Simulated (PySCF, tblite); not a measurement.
# C₈H₁₈NO radical, a radical with neighbours: infrared bands and interaction energy, part 3 of 4

tblite 0.8.0 and PySCF 2.14.0. Atoms count from 0, parts from 1. Earlier steps stand in the parts before.

## 6. Interaction energy: B3LYP-D4/6-31++G**

The job: settings as JSON, then the geometry in Å.

```
{"job": {"kind": "inter", "xc": "B3LYP", "basis": "6-31++G**", "disp": "d4", "grid": 3}, "charge": 0, "multiplicity": 2, "parts": [{"atoms": "0-17", "charge": 0, "multiplicity": 2}, {"atoms": "18-27", "charge": 0, "multiplicity": 1}]}
C     -0.704464    -0.973099    -0.354798
C      0.216185     0.142468     0.145446
C      0.782516    -0.222764     1.515750
C     -0.552636     1.460400     0.228892
C      1.372429     0.303603    -0.869086
N      2.181810    -0.837112    -0.938408
H     -1.540104    -1.112528     0.327621
H     -0.145372    -1.903073    -0.428396
H     -1.102228    -0.732366    -1.339231
H      1.387555     0.593963     1.901020
H     -0.022877    -0.418119     2.220095
H      1.403054    -1.110428     1.430875
H     -0.975186     1.722302    -0.739397
H      0.104655     2.266394     0.547575
H     -1.366095     1.376088     0.946146
H      1.989827     1.151592    -0.510466
H      0.973744     0.623530    -1.846040
H      2.608579    -0.931373    -1.857606
C      4.603284    -0.139882     0.477704
C      4.151385     1.058577     1.248758
C      4.369710     0.989871     2.737689
O      3.618969     2.006521     0.714105
H      5.128626    -0.862026     1.092990
H      3.690635    -0.609298     0.043781
H      5.218836     0.163927    -0.366465
H      3.858836     0.115755     3.136487
H      3.993094     1.887257     3.221334
H      5.433234     0.885534     2.943468
```

Level: B3LYP-D4/6-31++G** interaction energy, counterpoise and uncorrected, gas phase.

Log:

```text
part 1, own basis, geometry of the cluster
coarse grid: 13936 points
cycle   1  E = -252.4437862590  dE =  3.647e-01  |g| = 3.568e-01  |ddm| = 3.106e+00
cycle   2  E = -252.4132522513  dE =  3.053e-02  |g| = 4.377e-01  |ddm| = 3.854e+00
cycle   3  E = -252.5178538020  dE = -1.046e-01  |g| = 3.853e-02  |ddm| = 2.851e+00
cycle   4  E = -252.5184331738  dE = -5.794e-04  |g| = 2.282e-02  |ddm| = 1.950e-01
cycle   5  E = -252.5186994014  dE = -2.662e-04  |g| = 4.122e-03  |ddm| = 9.888e-02
cycle   6  E = -252.5187119088  dE = -1.251e-05  |g| = 1.051e-03  |ddm| = 1.463e-02
cycle   7  E = -252.5187127227  dE = -8.139e-07  |g| = 6.973e-04  |ddm| = 6.327e-03
final grid: 202192 points
cycle   8  E = -252.4713048389  dE = -4.335e-05  |g| = 5.513e-03  |ddm| = 1.444e-01
cycle   9  E = -252.4712952059  dE =  9.633e-06  |g| = 6.948e-03  |ddm| = 3.459e-02
cycle  10  E = -252.4713211919  dE = -2.599e-05  |g| = 4.738e-04  |ddm| = 2.703e-02
cycle  11  E = -252.4713212879  dE = -9.597e-08  |g| = 1.549e-04  |ddm| = 2.799e-03
cycle  12  E = -252.4713212993  dE = -1.135e-08  |g| = 2.559e-05  |ddm| = 3.665e-04
cycle  13  E = -252.4713212996  dE = -3.503e-10  |g| = 1.371e-05  |ddm| = 1.561e-04
converged SCF energy = -252.4713212996

part 2, own basis, geometry of the cluster
coarse grid: 8064 points
cycle   1  E = -193.0643074712  dE =  4.108e-01  |g| = 8.024e-01  |ddm| = 2.850e+00
cycle   2  E = -192.5523655761  dE =  5.119e-01  |g| = 1.762e+00  |ddm| = 5.710e+00
cycle   3  E = -193.1933346685  dE = -6.410e-01  |g| = 1.971e-01  |ddm| = 5.278e+00
cycle   4  E = -193.2022247312  dE = -8.890e-03  |g| = 5.921e-02  |ddm| = 2.709e-01
cycle   5  E = -193.2030722146  dE = -8.475e-04  |g| = 5.352e-03  |ddm| = 8.521e-02
cycle   6  E = -193.2030778218  dE = -5.607e-06  |g| = 1.268e-03  |ddm| = 9.597e-03
final grid: 115288 points
cycle   7  E = -193.1691521720  dE = -1.301e-05  |g| = 6.631e-03  |ddm| = 2.968e-02
cycle   8  E = -193.1691292542  dE =  2.292e-05  |g| = 1.255e-02  |ddm| = 1.662e-02
cycle   9  E = -193.1691615387  dE = -3.228e-05  |g| = 1.959e-03  |ddm| = 1.257e-02
cycle  10  E = -193.1691623513  dE = -8.126e-07  |g| = 6.943e-05  |ddm| = 2.175e-03
cycle  11  E = -193.1691623526  dE = -1.245e-09  |g| = 2.432e-05  |ddm| = 2.124e-04
cycle  12  E = -193.1691623528  dE = -1.588e-10  |g| = 5.462e-06  |ddm| = 5.700e-05
converged SCF energy = -193.1691623528

part 1, own basis, relaxed alone
coarse grid: 13936 points
cycle   1  E = -252.4433078797  dE =  3.764e-01  |g| = 3.617e-01  |ddm| = 2.954e+00
cycle   2  E = -252.4086735998  dE =  3.463e-02  |g| = 4.507e-01  |ddm| = 3.239e+00
cycle   3  E = -252.5195275938  dE = -1.109e-01  |g| = 3.911e-02  |ddm| = 2.410e+00
cycle   4  E = -252.5201157099  dE = -5.881e-04  |g| = 2.332e-02  |ddm| = 1.725e-01
cycle   5  E = -252.5203884602  dE = -2.728e-04  |g| = 4.042e-03  |ddm| = 7.155e-02
cycle   6  E = -252.5204002326  dE = -1.177e-05  |g| = 1.266e-03  |ddm| = 1.895e-02
cycle   7  E = -252.5204011635  dE = -9.309e-07  |g| = 8.462e-04  |ddm| = 7.288e-03
final grid: 202192 points
cycle   8  E = -252.4721455618  dE = -4.544e-05  |g| = 5.573e-03  |ddm| = 1.311e-01
cycle   9  E = -252.4721358554  dE =  9.706e-06  |g| = 7.039e-03  |ddm| = 2.799e-02
cycle  10  E = -252.4721621371  dE = -2.628e-05  |g| = 4.619e-04  |ddm| = 2.344e-02
cycle  11  E = -252.4721622288  dE = -9.162e-08  |g| = 1.551e-04  |ddm| = 2.338e-03
cycle  12  E = -252.4721622402  dE = -1.146e-08  |g| = 2.261e-05  |ddm| = 3.099e-04
cycle  13  E = -252.4721622406  dE = -3.415e-10  |g| = 9.399e-06  |ddm| = 1.277e-04
converged SCF energy = -252.4721622406

part 2, own basis, relaxed alone
coarse grid: 8064 points
cycle   1  E = -193.0674884000  dE =  4.174e-01  |g| = 7.976e-01  |ddm| = 2.826e+00
cycle   2  E = -192.5915396597  dE =  4.759e-01  |g| = 1.716e+00  |ddm| = 4.946e+00
cycle   3  E = -193.1948768438  dE = -6.033e-01  |g| = 1.942e-01  |ddm| = 4.491e+00
cycle   4  E = -193.2035366268  dE = -8.660e-03  |g| = 5.590e-02  |ddm| = 2.395e-01
cycle   5  E = -193.2042879591  dE = -7.513e-04  |g| = 5.034e-03  |ddm| = 7.977e-02
cycle   6  E = -193.2042928074  dE = -4.848e-06  |g| = 1.207e-03  |ddm| = 8.072e-03
final grid: 115288 points
cycle   7  E = -193.1702283740  dE = -1.460e-05  |g| = 6.169e-03  |ddm| = 2.949e-02
cycle   8  E = -193.1702101848  dE =  1.819e-05  |g| = 1.129e-02  |ddm| = 1.523e-02
cycle   9  E = -193.1702364162  dE = -2.623e-05  |g| = 1.887e-03  |ddm| = 1.156e-02
cycle  10  E = -193.1702371541  dE = -7.379e-07  |g| = 6.251e-05  |ddm| = 1.922e-03
cycle  11  E = -193.1702371551  dE = -1.002e-09  |g| = 2.133e-05  |ddm| = 1.477e-04
cycle  12  E = -193.1702371552  dE = -1.138e-10  |g| = 7.074e-06  |ddm| = 4.470e-05
converged SCF energy = -193.1702371552

cluster
final grid: 317472 points
cycle   1  E = -445.6365735899  dE = -1.559e-02  |g| = 2.358e-02  |ddm| = 2.696e+00
cycle   2  E = -445.6367870084  dE = -2.134e-04  |g| = 2.240e-02  |ddm| = 1.869e-01
cycle   3  E = -445.6370165845  dE = -2.296e-04  |g| = 8.481e-03  |ddm| = 8.669e-02
cycle   4  E = -445.6370416010  dE = -2.502e-05  |g| = 4.294e-03  |ddm| = 2.103e-02
cycle   5  E = -445.6370496751  dE = -8.074e-06  |g| = 1.129e-03  |ddm| = 9.508e-03
cycle   6  E = -445.6370505113  dE = -8.361e-07  |g| = 3.617e-04  |ddm| = 5.455e-03
cycle   7  E = -445.6370506228  dE = -1.115e-07  |g| = 2.002e-04  |ddm| = 2.463e-03
cycle   8  E = -445.6370506663  dE = -4.354e-08  |g| = 7.330e-05  |ddm| = 1.066e-03
cycle   9  E = -445.6370506745  dE = -8.156e-09  |g| = 3.441e-05  |ddm| = 5.118e-04
cycle  10  E = -445.6370506767  dE = -2.238e-09  |g| = 2.022e-05  |ddm| = 2.325e-04
cycle  11  E = -445.6370506772  dE = -5.080e-10  |g| = 8.972e-06  |ddm| = 9.605e-05
converged SCF energy = -445.6370506772

part 1 in the basis of the cluster
final grid: 317472 points
cycle   1  E = -252.4719306956  dE = -6.073e-04  |g| = 1.709e-03  |ddm| = 1.977e+00
cycle   2  E = -252.4719327262  dE = -2.031e-06  |g| = 1.039e-03  |ddm| = 8.866e-02
cycle   3  E = -252.4719331195  dE = -3.934e-07  |g| = 5.629e-04  |ddm| = 1.443e-02
cycle   4  E = -252.4719332744  dE = -1.548e-07  |g| = 9.799e-05  |ddm| = 2.280e-03
cycle   5  E = -252.4719332819  dE = -7.486e-09  |g| = 3.035e-05  |ddm| = 5.088e-04
cycle   6  E = -252.4719332836  dE = -1.707e-09  |g| = 2.243e-05  |ddm| = 2.307e-04
cycle   7  E = -252.4719332848  dE = -1.238e-09  |g| = 9.017e-06  |ddm| = 2.512e-04
cycle   8  E = -252.4719332851  dE = -2.920e-10  |g| = 3.555e-06  |ddm| = 1.625e-04
converged SCF energy = -252.4719332851

part 2 in the basis of the cluster
final grid: 317472 points
cycle   1  E = -193.1695365042  dE = -3.661e-04  |g| = 9.305e-04  |ddm| = 1.779e+00
cycle   2  E = -193.1695368895  dE = -3.853e-07  |g| = 3.344e-04  |ddm| = 7.042e-02
cycle   3  E = -193.1695369038  dE = -1.431e-08  |g| = 2.642e-04  |ddm| = 3.838e-03
cycle   4  E = -193.1695369160  dE = -1.223e-08  |g| = 1.411e-04  |ddm| = 7.016e-04
cycle   5  E = -193.1695369198  dE = -3.841e-09  |g| = 1.837e-05  |ddm| = 2.434e-04
cycle   6  E = -193.1695369199  dE = -7.634e-11  |g| = 2.405e-06  |ddm| = 4.709e-05
converged SCF energy = -193.1695369199

Interaction energy (kcal/mol)
  counterpoise       -2.132
  uncorrected        -2.744
  dispersion part    -4.905
  deformation         1.213
  binding            -0.919

Decomposition of the uncorrected value (kcal/mol)
  electrostatic     -15.273
  Pauli              27.514
  orbital           -10.080
  dispersion         -4.905

Charge of each part in the cluster: 0.003 -0.003
```

Wall time 7.7 min (1 thread of Arm Neoverse N1, shared host); peak memory 1 GiB.

In short: -2.13 kcal/mol with counterpoise, basis-set superposition error 0.61.

## 7. Interaction energy: B3LYP/6-31+G*

Same as in step 6 but for these lines:

```diff
@@ -1,2 +1,2 @@
-{"job": {"kind": "inter", "xc": "B3LYP", "basis": "6-31++G**", "disp": "d4", "grid": 3}, "charge": 0, "multiplicity": 2, "parts": [{"atoms": "0-17", "charge": 0, "multiplicity": 2}, {"atoms": "18-27", "charge": 0, "multiplicity": 1}]}
+{"job": {"kind": "inter", "xc": "B3LYP", "basis": "6-31+G*"}, "charge": 0, "multiplicity": 2, "parts": [{"atoms": "0-17", "charge": 0, "multiplicity": 2}, {"atoms": "18-27", "charge": 0, "multiplicity": 1}]}
 C     -0.704464    -0.973099    -0.354798
```

Method: B3LYP/6-31+G* interaction energy, counterpoise and uncorrected, gas phase.

Log:

```text
part 1, own basis, geometry of the cluster
coarse grid: 13936 points
cycle   1  E = -252.4255723520  dE =  3.834e-01  |g| = 3.589e-01  |ddm| = 3.211e+00
cycle   2  E = -252.3954712759  dE =  3.010e-02  |g| = 4.381e-01  |ddm| = 3.218e+00
cycle   3  E = -252.5001264830  dE = -1.047e-01  |g| = 3.692e-02  |ddm| = 2.418e+00
cycle   4  E = -252.5006665006  dE = -5.400e-04  |g| = 2.204e-02  |ddm| = 1.620e-01
cycle   5  E = -252.5009152624  dE = -2.488e-04  |g| = 4.058e-03  |ddm| = 8.300e-02
cycle   6  E = -252.5009275658  dE = -1.230e-05  |g| = 9.879e-04  |ddm| = 1.302e-02
cycle   7  E = -252.5009283414  dE = -7.756e-07  |g| = 6.220e-04  |ddm| = 5.962e-03
final grid: 131496 points
cycle   8  E = -252.4531558822  dE = -3.464e-05  |g| = 5.610e-03  |ddm| = 1.190e-01
cycle   9  E = -252.4531462455  dE =  9.637e-06  |g| = 7.050e-03  |ddm| = 3.252e-02
cycle  10  E = -252.4531729716  dE = -2.673e-05  |g| = 4.404e-04  |ddm| = 2.342e-02
cycle  11  E = -252.4531730537  dE = -8.202e-08  |g| = 1.462e-04  |ddm| = 2.142e-03
cycle  12  E = -252.4531730639  dE = -1.024e-08  |g| = 2.296e-05  |ddm| = 2.901e-04
cycle  13  E = -252.4531730642  dE = -3.325e-10  |g| = 1.262e-05  |ddm| = 1.097e-04
converged SCF energy = -252.4531730642

part 2, own basis, geometry of the cluster
coarse grid: 8064 points
cycle   1  E = -193.0563558607  dE =  4.195e-01  |g| = 8.017e-01  |ddm| = 2.820e+00
cycle   2  E = -192.5490319409  dE =  5.073e-01  |g| = 1.756e+00  |ddm| = 9.607e+00
cycle   3  E = -193.1853137319  dE = -6.363e-01  |g| = 1.969e-01  |ddm| = 9.058e+00
cycle   4  E = -193.1941860629  dE = -8.872e-03  |g| = 5.830e-02  |ddm| = 2.459e-01
cycle   5  E = -193.1950053785  dE = -8.193e-04  |g| = 5.232e-03  |ddm| = 8.787e-02
cycle   6  E = -193.1950106717  dE = -5.293e-06  |g| = 1.258e-03  |ddm| = 1.162e-02
final grid: 77064 points
cycle   7  E = -193.1608959654  dE = -8.980e-06  |g| = 6.719e-03  |ddm| = 2.577e-02
cycle   8  E = -193.1608727755  dE =  2.319e-05  |g| = 1.265e-02  |ddm| = 1.697e-02
cycle   9  E = -193.1609056430  dE = -3.287e-05  |g| = 2.015e-03  |ddm| = 1.359e-02
cycle  10  E = -193.1609064993  dE = -8.563e-07  |g| = 6.590e-05  |ddm| = 2.647e-03
cycle  11  E = -193.1609065004  dE = -1.117e-09  |g| = 2.373e-05  |ddm| = 1.858e-04
cycle  12  E = -193.1609065006  dE = -1.432e-10  |g| = 6.626e-06  |ddm| = 5.528e-05
converged SCF energy = -193.1609065006

part 1, own basis, relaxed alone
coarse grid: 13936 points
cycle   1  E = -252.4250168831  dE =  3.952e-01  |g| = 3.638e-01  |ddm| = 3.148e+00
cycle   2  E = -252.3909542324  dE =  3.406e-02  |g| = 4.508e-01  |ddm| = 3.217e+00
cycle   3  E = -252.5017776709  dE = -1.108e-01  |g| = 3.751e-02  |ddm| = 2.390e+00
cycle   4  E = -252.5023246286  dE = -5.470e-04  |g| = 2.257e-02  |ddm| = 1.508e-01
cycle   5  E = -252.5025804214  dE = -2.558e-04  |g| = 4.018e-03  |ddm| = 7.449e-02
cycle   6  E = -252.5025920607  dE = -1.164e-05  |g| = 1.282e-03  |ddm| = 2.149e-02
cycle   7  E = -252.5025929795  dE = -9.188e-07  |g| = 8.642e-04  |ddm| = 7.630e-03
final grid: 131496 points
cycle   8  E = -252.4539911623  dE = -3.625e-05  |g| = 5.711e-03  |ddm| = 1.081e-01
cycle   9  E = -252.4539811862  dE =  9.976e-06  |g| = 7.209e-03  |ddm| = 3.242e-02
cycle  10  E = -252.4540087219  dE = -2.754e-05  |g| = 4.400e-04  |ddm| = 2.403e-02
cycle  11  E = -252.4540088046  dE = -8.270e-08  |g| = 1.491e-04  |ddm| = 2.211e-03
cycle  12  E = -252.4540088152  dE = -1.063e-08  |g| = 2.161e-05  |ddm| = 3.377e-04
cycle  13  E = -252.4540088156  dE = -3.225e-10  |g| = 1.054e-05  |ddm| = 1.214e-04
converged SCF energy = -252.4540088156

part 2, own basis, relaxed alone
coarse grid: 8064 points
cycle   1  E = -193.0595186156  dE =  4.261e-01  |g| = 7.971e-01  |ddm| = 2.859e+00
cycle   2  E = -192.5883126530  dE =  4.712e-01  |g| = 1.710e+00  |ddm| = 9.390e+00
cycle   3  E = -193.1868715168  dE = -5.986e-01  |g| = 1.941e-01  |ddm| = 8.726e+00
cycle   4  E = -193.1955215273  dE = -8.650e-03  |g| = 5.498e-02  |ddm| = 2.388e-01
cycle   5  E = -193.1962461523  dE = -7.246e-04  |g| = 4.948e-03  |ddm| = 8.736e-02
cycle   6  E = -193.1962507391  dE = -4.587e-06  |g| = 1.291e-03  |ddm| = 1.027e-02
final grid: 77064 points
cycle   7  E = -193.1619396185  dE = -8.760e-06  |g| = 6.324e-03  |ddm| = 2.372e-02
cycle   8  E = -193.1619207985  dE =  1.882e-05  |g| = 1.152e-02  |ddm| = 1.636e-02
cycle   9  E = -193.1619481326  dE = -2.733e-05  |g| = 1.961e-03  |ddm| = 1.358e-02
cycle  10  E = -193.1619489270  dE = -7.944e-07  |g| = 5.591e-05  |ddm| = 2.687e-03
cycle  11  E = -193.1619489278  dE = -7.625e-10  |g| = 2.143e-05  |ddm| = 1.406e-04
converged SCF energy = -193.1619489278

cluster
final grid: 208560 points
cycle   1  E = -445.6097656660  dE = -1.512e-02  |g| = 2.274e-02  |ddm| = 1.892e+00
cycle   2  E = -445.6099619277  dE = -1.963e-04  |g| = 2.222e-02  |ddm| = 1.651e-01
cycle   3  E = -445.6101849194  dE = -2.230e-04  |g| = 8.425e-03  |ddm| = 6.129e-02
cycle   4  E = -445.6102096507  dE = -2.473e-05  |g| = 4.152e-03  |ddm| = 1.974e-02
cycle   5  E = -445.6102174116  dE = -7.761e-06  |g| = 1.016e-03  |ddm| = 9.193e-03
cycle   6  E = -445.6102181443  dE = -7.327e-07  |g| = 3.311e-04  |ddm| = 4.209e-03
cycle   7  E = -445.6102182444  dE = -1.001e-07  |g| = 1.893e-04  |ddm| = 1.876e-03
cycle   8  E = -445.6102182839  dE = -3.954e-08  |g| = 6.631e-05  |ddm| = 7.742e-04
cycle   9  E = -445.6102182911  dE = -7.154e-09  |g| = 2.959e-05  |ddm| = 3.787e-04
cycle  10  E = -445.6102182930  dE = -1.877e-09  |g| = 1.670e-05  |ddm| = 1.593e-04
cycle  11  E = -445.6102182933  dE = -3.785e-10  |g| = 6.898e-06  |ddm| = 8.168e-05
converged SCF energy = -445.6102182933

part 1 in the basis of the cluster
final grid: 208560 points
cycle   1  E = -252.4538629694  dE = -6.860e-04  |g| = 1.807e-03  |ddm| = 1.456e+00
cycle   2  E = -252.4538655293  dE = -2.560e-06  |g| = 9.784e-04  |ddm| = 6.113e-02
cycle   3  E = -252.4538658612  dE = -3.319e-07  |g| = 5.827e-04  |ddm| = 8.765e-03
cycle   4  E = -252.4538660267  dE = -1.655e-07  |g| = 1.084e-04  |ddm| = 1.899e-03
cycle   5  E = -252.4538660369  dE = -1.022e-08  |g| = 3.727e-05  |ddm| = 4.323e-04
cycle   6  E = -252.4538660397  dE = -2.748e-09  |g| = 2.667e-05  |ddm| = 2.079e-04
cycle   7  E = -252.4538660417  dE = -2.033e-09  |g| = 9.980e-06  |ddm| = 2.522e-04
cycle   8  E = -252.4538660420  dE = -3.346e-10  |g| = 3.768e-06  |ddm| = 1.234e-04
converged SCF energy = -252.4538660420

part 2 in the basis of the cluster
final grid: 208560 points
cycle   1  E = -193.1612523849  dE = -3.265e-04  |g| = 8.072e-04  |ddm| = 1.111e+00
cycle   2  E = -193.1612526797  dE = -2.948e-07  |g| = 1.810e-04  |ddm| = 3.980e-02
cycle   3  E = -193.1612526831  dE = -3.377e-09  |g| = 1.497e-04  |ddm| = 2.031e-03
cycle   4  E = -193.1612526883  dE = -5.152e-09  |g| = 4.574e-05  |ddm| = 3.794e-04
cycle   5  E = -193.1612526886  dE = -3.872e-10  |g| = 1.472e-05  |ddm| = 8.113e-05
converged SCF energy = -193.1612526886

Interaction energy (kcal/mol)
  counterpoise        3.075
  uncorrected         2.438
  dispersion part     0.000
  deformation         1.179
  binding             4.254

Decomposition of the uncorrected value (kcal/mol)
  electrostatic     -15.253
  Pauli              27.465
  orbital            -9.775
  dispersion          0.000

Charge of each part in the cluster: 0.002 -0.002
```

It took 3.6 min on 1 thread of Arm Neoverse N1, shared host; peak memory 0.83 GiB.

In short: 3.08 kcal/mol with counterpoise, basis-set superposition error 0.64.

[end of part 3 of 4]
